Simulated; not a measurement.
**C2H4GeN: atomisation energy from a Python script**

How much energy holds C2H4GeN together? A script is to give an atomisation energy; the system is C2H4GeN. SMILES: [C]#[C][GeH2][NH2].

Program: an electronic-structure code through its Python package. Level of theory: PBE0+D3(BJ)/def2-TZVP. These are calculated values, not measurements.

## Step 1: The structure

Bond lengths: C1–C2 1.267 Å, C2–Ge3 1.925 Å, Ge3–N4 1.800 Å, Ge3–H5 1.558 Å, Ge3–H6 1.548 Å, N4–H7 1.017 Å, N4–H8 1.076 Å. Angles: C1–C2–Ge3 178.6°, C2–Ge3–N4 107.3°, C2–Ge3–H5 108.0°, C2–Ge3–H6 108.4°, N4–Ge3–H5 109.6°, N4–Ge3–H6 113.1°, H5–Ge3–H6 110.2°, Ge3–N4–H7 111.2°, Ge3–N4–H8 104.7°, H7–N4–H8 106.1°.

The script holds or builds the structure itself.

## Step 2: Script

The input, tae_c2h4gen.py:

```python
from collections import Counter

import dft as az

BASIS_SET = 'def2-TZVP'
XC = 'PBE0'
DISPERSION = 'd3bj'


def total_energy(molecule, charge=0, unpaired=0):
    calc = (
        molecule.calculation()
        .basis(gaussian=BASIS_SET)
        .functional(XC, dispersion=DISPERSION)
    )
    if charge:
        calc = calc.charge(charge)
    if unpaired:
        calc = calc.spin('collinear', total=unpaired)
    report = calc.run(threads=1, pin='off').report
    if report['published_state_doubts']:
        print('  doubts:', report['published_state_doubts'])
    return report['free_energy_ev']

GEOMETRY = '''
C     2.52400   -0.42420    1.60540
C     1.48150   -0.02170    1.00800
Ge   -0.10380    0.54840    0.07580
N    -0.96800   -0.93460   -0.46700
H     0.33870    1.37840   -1.16590
H    -0.94460    1.42550    1.03440
H    -0.41210   -1.45920   -1.13810
H    -1.82340   -0.56960   -1.00840
'''

c2h4gen = az.Crystal.molecule()
for line in GEOMETRY.strip().splitlines():
    symbol, *xyz = line.split()
    c2h4gen = c2h4gen.atom(symbol, [float(v) for v in xyz])

unpaired = {'C': 2, 'Ge': 2, 'N': 3, 'H': 1}
counts = Counter(site.symbol for site in c2h4gen.cartesian_sites)
atom_energy = {s: total_energy(az.Crystal.molecule().atom(s, (0, 0, 0)), 0, unpaired[s]) for s in counts}
whole = total_energy(c2h4gen, 0, 1)
for s, e in atom_energy.items():
    print(f'{s:2s} x{counts[s]}  {e:14.5f} eV')
print(f'C2H4GeN: {whole:.5f} eV')
split = sum(counts[s] * e for s, e in atom_energy.items()) - whole
print(f'atomisation energy (no zero-point term): {split:.3f} eV, {split / sum(counts.values()):.3f} eV an atom')
```

## Step 3: What the engine is handed

The package turns the script's settings into the engine's input (first run):

```yaml
crystal:
  periodic: [false, false, false]
  atoms:
    - { symbol: C, position_ang: [0.0, 0.0, 0.0] }
basis:
  gaussian:
    orbitals: def2-TZVP
hamiltonian:
  xc: pbe0
  dispersion: d3bj
magnetization:
  spin_polarized: true
  initial_magnetization: 2.0
```

## Step 4: Running it

Started as:

```bash
$ python tae_c2h4gen.py
```

Output:

```text
C  x2     -1028.73662 eV
Ge x1    -56508.66571 eV
N  x1     -1484.21287 eV
H  x4       -13.63389 eV
C2H4GeN: -60132.14692 eV
atomisation energy (no zero-point term): 27.260 eV, 3.407 eV an atom
```

It took 35 s on 1 thread of Arm Neoverse V2, shared host; peak memory 0.72 GiB.

## Step 5: Inputs of later runs

The engine's inputs for some of the other runs:

Run 3, against run 1:

```diff
@@ -4 +4 @@
-    - { symbol: C, position_ang: [0.0, 0.0, 0.0] }
+    - { symbol: "N", position_ang: [0.0, 0.0, 0.0] }
@@ -13 +13 @@
-  initial_magnetization: 2.0
+  initial_magnetization: 3.0
```

Run 4, against run 1:

```diff
@@ -4 +4 @@
-    - { symbol: C, position_ang: [0.0, 0.0, 0.0] }
+    - { symbol: H, position_ang: [0.0, 0.0, 0.0] }
@@ -13 +13 @@
-  initial_magnetization: 2.0
+  initial_magnetization: 1.0
```

Run 5, against run 1:

```diff
@@ -4 +4,8 @@
-    - { symbol: C, position_ang: [0.0, 0.0, 0.0] }
+    - { symbol: C, position_ang: [2.524, -0.4242, 1.6054] }
+    - { symbol: C, position_ang: [1.4815, -0.0217, 1.008] }
+    - { symbol: Ge, position_ang: [-0.1038, 0.5484, 0.0758] }
+    - { symbol: "N", position_ang: [-0.968, -0.9346, -0.467] }
+    - { symbol: H, position_ang: [0.3387, 1.3784, -1.1659] }
+    - { symbol: H, position_ang: [-0.9446, 1.4255, 1.0344] }
+    - { symbol: H, position_ang: [-0.4121, -1.4592, -1.1381] }
+    - { symbol: H, position_ang: [-1.8234, -0.5696, -1.0084] }
@@ -13 +20 @@
-  initial_magnetization: 2.0
+  initial_magnetization: 1.0
```

## Step 6: The engine's runs

From the records of these 5 runs:

```tsv
run	system	unpaired or total moment	energy (eV)	<S²>	SCF cycles	CPU time (s)
1	C	2	-1028.7366	2.00	11	0.13
2	Ge	2	-56508.6657	2.00	13	0.64
3	N	3	-1484.2129	3.75	11	0.13
4	H	1	-13.6339	0.75	8	0.04
5	C2H4GeN	1	-60132.1469	0.80	55	33
```

Totals carry meaning only in balanced differences at one level of theory.

## Step 7: What came out

| quantity | value |
| --- | --- |
| atomisation energy, no zero point | 27.260 eV |
| runs compared | 5 |

Zero-point motion and spin-orbit terms of the atoms are left out, and both would lower it. 27.260 eV from the electronic energies, without the zero-point term. The geometry is a force-field or estimated start, not a minimum of this method, and the basis set is short of its limit. All parts are taken at fixed geometry, without zero-point energy. The species is open-shell (spin multiplicity 2).
